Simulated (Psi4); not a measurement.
# MP2/def2-SVPD run of BH3O3 (boric acid)

What is the vertical singlet–triplet gap of BH3O3 (boric acid) at MP2/def2-SVPD? Input form: a Python script.

The calculation is run with Psi4 1.11.

1 further run of the same task is left out (set aside as unsound or not needed).

## (1) The structure to begin with

BH3O3: 7 atoms, total charge 0, spin state singlet. As SMILES, `OB(O)O`. The shape is that of a PBE0-D4/def2-TZVP optimisation.

Bond lengths: O1–B2 1.366 Å, B2–O3 1.366 Å, B2–O4 1.366 Å, O1–H5 0.960 Å, O3–H6 0.960 Å, O4–H7 0.959 Å. Angles: O1–B2–O3 120.0°, O1–B2–O4 120.0°, O3–B2–O4 120.0°, B2–O1–H5 112.2°, B2–O3–H6 112.2°, B2–O4–H7 112.2°.

## (2) The energy at MP2/def2-SVPD

Contents of bh3o3.xyz:

```xyz
7
BH3O3
O     -1.329950    -0.251650     0.184550
B      0.000000     0.000000    -0.000010
O      0.430260     1.279290    -0.210830
O      0.899670    -1.027640     0.026210
H     -1.506600    -1.184610     0.322580
H     -0.292710     1.910130    -0.207270
H      1.799320    -0.725540    -0.115220
```

Contents of bh3o3.py:

```python
import psi4

psi4.set_memory('2200 MB')
psi4.set_num_threads(1)
psi4.core.set_output_file('run.log', False)

with open('bh3o3.xyz') as f:
    atoms = ''.join(f.readlines()[2:])
geom = psi4.geometry('0 1\n' + atoms + 'symmetry c1')

options = {'puream': True, 'e_convergence': 1e-09, 'd_convergence': 1e-08, 'scf_type': 'pk', 'num_frozen_docc': 4, 'mp2_type': 'conv'}
psi4.set_options(options)

E, wfn = psi4.energy('mp2/def2-SVPD', molecule=geom, return_wfn=True)
print('E =', round(E, 9))
for k, v in sorted(psi4.core.scalar_variables().items()):
    print(f'{k:45s} {v:18.10f}')
```

The run is started by

```sh
$ python bh3o3.py
```

run.log:

```text
[...]
  Running in c1 symmetry.
[...]
  Nuclear repulsion =  116.439590226249052
[...]
  Multiplicity = 1
[...]
  Nalpha       = 16
  Nbeta        = 16
[...]
    Number of basis functions: 113
[...]
   @RHF iter   1:  -250.84799861210388   -9.01521e-01   5.91626e-03 DIIS/ADIIS
[...]
   @RHF iter  10:  -251.02473532050143   -7.95808e-12   6.75568e-09 DIIS
[...]
    Orbital Energies [Eh]
    ---------------------
    Doubly Occupied:
       1A    -20.572599     2A    -20.572598     3A    -20.572541
       4A     -7.678748     5A     -1.391003     6A     -1.336737
       7A     -1.336733     8A     -0.782095     9A     -0.745996
      10A     -0.745989    11A     -0.606627    12A     -0.579550
      13A     -0.579546    14A     -0.567151    15A     -0.513033
      16A     -0.513031
[...]
  @RHF Final Energy:  -251.02473532050143
   => Energetics <=
    Nuclear Repulsion Energy =            116.4395902262490523
    One-Electron Energy =                -576.7406988394849350
    Two-Electron Energy =                 209.2763732927344620
    Total Energy =                       -251.0247353205014349
[...]
 Multipole Moments:
 ------------------------------------------------------------------------------------
     Multipole            Electronic (a.u.)      Nuclear  (a.u.)        Total (a.u.)
 ------------------------------------------------------------------------------------
 L = 1.  Multiply by 2.5417464519 to convert [e a0] to [Debye]
 Dipole X            :          0.0000256            0.0000186            0.0000442
 Dipole Y            :          0.0000043           -0.0000181           -0.0000138
 Dipole Z            :         -0.0000019            0.0001280            0.0001261
 Magnitude           :                                                    0.0001343
[...]
	SCS-MP2 Total Energy (a.u.)        :  -251.67180495953679
	SOS-MP2 Total Energy (a.u.)        :  -251.61177614561788
	SCSN-MP2 Total Energy (a.u.)       :  -251.34168745799334
[...]
	SOS-PI-MP2 Total Energy (a.u.)     :  -251.70961628313728
[...]
	MP2 Total Energy (a.u.)            :  -251.69402244985523
[...]
```

Standard output:

```text
E = -251.69402245
CURRENT CORRELATION ENERGY                         -0.6692871294
CURRENT ENERGY                                   -251.6940224499
CURRENT REFERENCE ENERGY                         -251.0247353205
DD SOLVATION ENERGY                                 0.0000000000
HF KINETIC ENERGY                                 250.1226778533
HF POTENTIAL ENERGY                              -501.1474131738
HF TOTAL ENERGY                                  -251.0247353205
HF VIRIAL RATIO                                     2.0036064601
MP2 CORRELATION ENERGY                             -0.6692871294
MP2 DOUBLES ENERGY                                 -0.6692871294
MP2 OPPOSITE-SPIN CORRELATION ENERGY               -0.4892006876
MP2 SAME-SPIN CORRELATION ENERGY                   -0.1800864418
MP2 SINGLES ENERGY                                  0.0000000000
MP2 TOTAL ENERGY                                 -251.6940224499
NUCLEAR REPULSION ENERGY                          116.4395902262
ONE-ELECTRON ENERGY                              -576.7406988395
PCM POLARIZATION ENERGY                             0.0000000000
PE ENERGY                                           0.0000000000
SCF ITERATION ENERGY                             -251.0247353205
SCF ITERATIONS                                     10.0000000000
SCF TOTAL ENERGY                                 -251.0247353205
SCS(N)-MP2 CORRELATION ENERGY                      -0.3169521375
SCS(N)-MP2 TOTAL ENERGY                          -251.3416874580
SCS-MP2 CORRELATION ENERGY                         -0.6470696390
SCS-MP2 TOTAL ENERGY                             -251.6718049595
SCS-MP2-VDW CORRELATION ENERGY                     -0.7162201010
SCS-MP2-VDW TOTAL ENERGY                         -251.7409554215
SOS-MP2 CORRELATION ENERGY                         -0.5870408251
SOS-MP2 TOTAL ENERGY                             -251.6117761456
SOS-PI-MP2 CORRELATION ENERGY                      -0.6848809626
SOS-PI-MP2 TOTAL ENERGY                          -251.7096162831
TWO-ELECTRON ENERGY                               209.2763732927
```

Run time: 6.3 s. Hardware: 1 thread of Intel Xeon 6975P-C (Granite Rapids), shared host; peak memory 0.85 GiB.

## (3) The triplet at the same level

Contents of job.py:

```python
import psi4

psi4.set_memory(2200000000)
psi4.set_num_threads(1)
psi4.set_output_file('output.dat', False)

geom = psi4.geometry("""
0 3
O
B 1 1.366074
O 2 1.366072 1 119.99962
O 2 1.366066 3 120.00046 1 179.99798
H 1 0.959516 2 112.19657 4 0.00455
H 3 0.959509 2 112.19782 4 -179.99761
H 4 0.959498 2 112.19902 3 0.00501
symmetry c1
""")

options = {'basis': 'def2-SVPD', 'reference': 'uhf', 'puream': True, 'e_convergence': 1e-09, 'd_convergence': 1e-08, 'scf_type': 'pk', 'num_frozen_docc': 4, 'mp2_type': 'conv', 'maxiter': 100}
psi4.set_options(options)

E, wfn = psi4.energy("mp2", return_wfn=True)
print(f'mp2 energy: {E:.10f} Eh')
```

The run is started by

```sh
$ python job.py
```

output.dat:

```text
[...]
  Running in c1 symmetry.
[...]
  Nuclear repulsion =  116.439586838403159
[...]
  Multiplicity = 3
[...]
  Nalpha       = 17
  Nbeta        = 15
[...]
    Number of basis functions: 113
[...]
   @UHF iter   1:  -250.56094585226413   -6.14469e-01   4.70547e-03 ADIIS/DIIS
[...]
   @UHF iter  21:  -250.74319905999124   -3.09797e-11   9.96122e-09 DIIS
[...]
   @S^2 Observed:                2.007111019E+00
[...]
    Orbital Energies [Eh]
    ---------------------
    Alpha Occupied:
       1A    -20.823514     2A    -20.642916     3A    -20.631489
       4A     -7.780071     5A     -1.624811     6A     -1.435066
       7A     -1.399534     8A     -0.962744     9A     -0.871613
      10A     -0.860047    11A     -0.822365    12A     -0.753844
      13A     -0.653788    14A     -0.634456    15A     -0.625817
      16A     -0.569972    17A     -0.146847
    Alpha Virtual:
      18A      0.049984    19A      0.080553    20A      0.096499
      21A      0.133242    22A      0.140277    23A      0.151646
      24A      0.162655    25A      0.170275    26A      0.179146
[...]
  @UHF Final Energy:  -250.74319905999124
   => Energetics <=
    Nuclear Repulsion Energy =            116.4395868384031587
    One-Electron Energy =                -573.2732687289890237
    Two-Electron Energy =                 206.0904828305946239
    Total Energy =                       -250.7431990599912410
  UHF NO Occupations:
  HONO-2 :   15  A 1.9979953
  HONO-1 :   16  A 1.0000000
[...]
 Multipole Moments:
 ------------------------------------------------------------------------------------
     Multipole            Electronic (a.u.)      Nuclear  (a.u.)        Total (a.u.)
 ------------------------------------------------------------------------------------
 L = 1.  Multiply by 2.5417464519 to convert [e a0] to [Debye]
 Dipole X            :         -0.0001482            0.0001259           -0.0000223
 Dipole Y            :         -1.3691219            0.0000334           -1.3690884
 Dipole Z            :          1.1138134           -0.0000028            1.1138105
 Magnitude           :                                                    1.7649297
[...]
	SCS-MP2 Total Energy (a.u.)        :  -251.35000512814605
	SOS-MP2 Total Energy (a.u.)        :  -251.29336769305604
	SCSN-MP2 Total Energy (a.u.)       :  -251.04224471726650
[...]
	SOS-PI-MP2 Total Energy (a.u.)     :  -251.38506246523349
[...]
	MP2 Total Energy (a.u.)            :  -251.37158522614860
[...]
```

Standard output:

```text
mp2 energy: -251.3715852261 Eh
```

Wall time 9.3 s (1 thread of Intel Xeon 6975P-C (Granite Rapids), shared host); peak memory 0.86 GiB.

## (4) Summary of results

Level: MP2/def2-SVPD, 4 core orbitals frozen.

| quantity | value |
| --- | --- |
| singlet: total energy | -251.69402 Eh |
| singlet: HOMO energy (Hartree–Fock orbitals) | -13.96 eV |
| singlet: LUMO energy (Hartree–Fock orbitals) | 1.49 eV |
| singlet: HOMO–LUMO gap (Hartree–Fock orbitals) | 15.45 eV |
| singlet: correlation energy (4 core orbitals frozen) | -669.3 mEh |
| triplet: total energy | -251.37159 Eh |
| triplet: HOMO energy (Hartree–Fock orbitals) (highest over α and β) | -4.00 eV |
| triplet: LUMO energy (Hartree–Fock orbitals) (lowest over α and β) | -2.92 eV |
| triplet: correlation energy (4 core orbitals frozen) | -628.4 mEh |
| triplet: ⟨S²⟩ of the reference determinant | 2.007 |
| vertical energy of the triplet above the singlet | 8.774 eV |

**Reading.** At this shape the triplet lies 8.77 eV (202 kcal/mol) above the singlet.
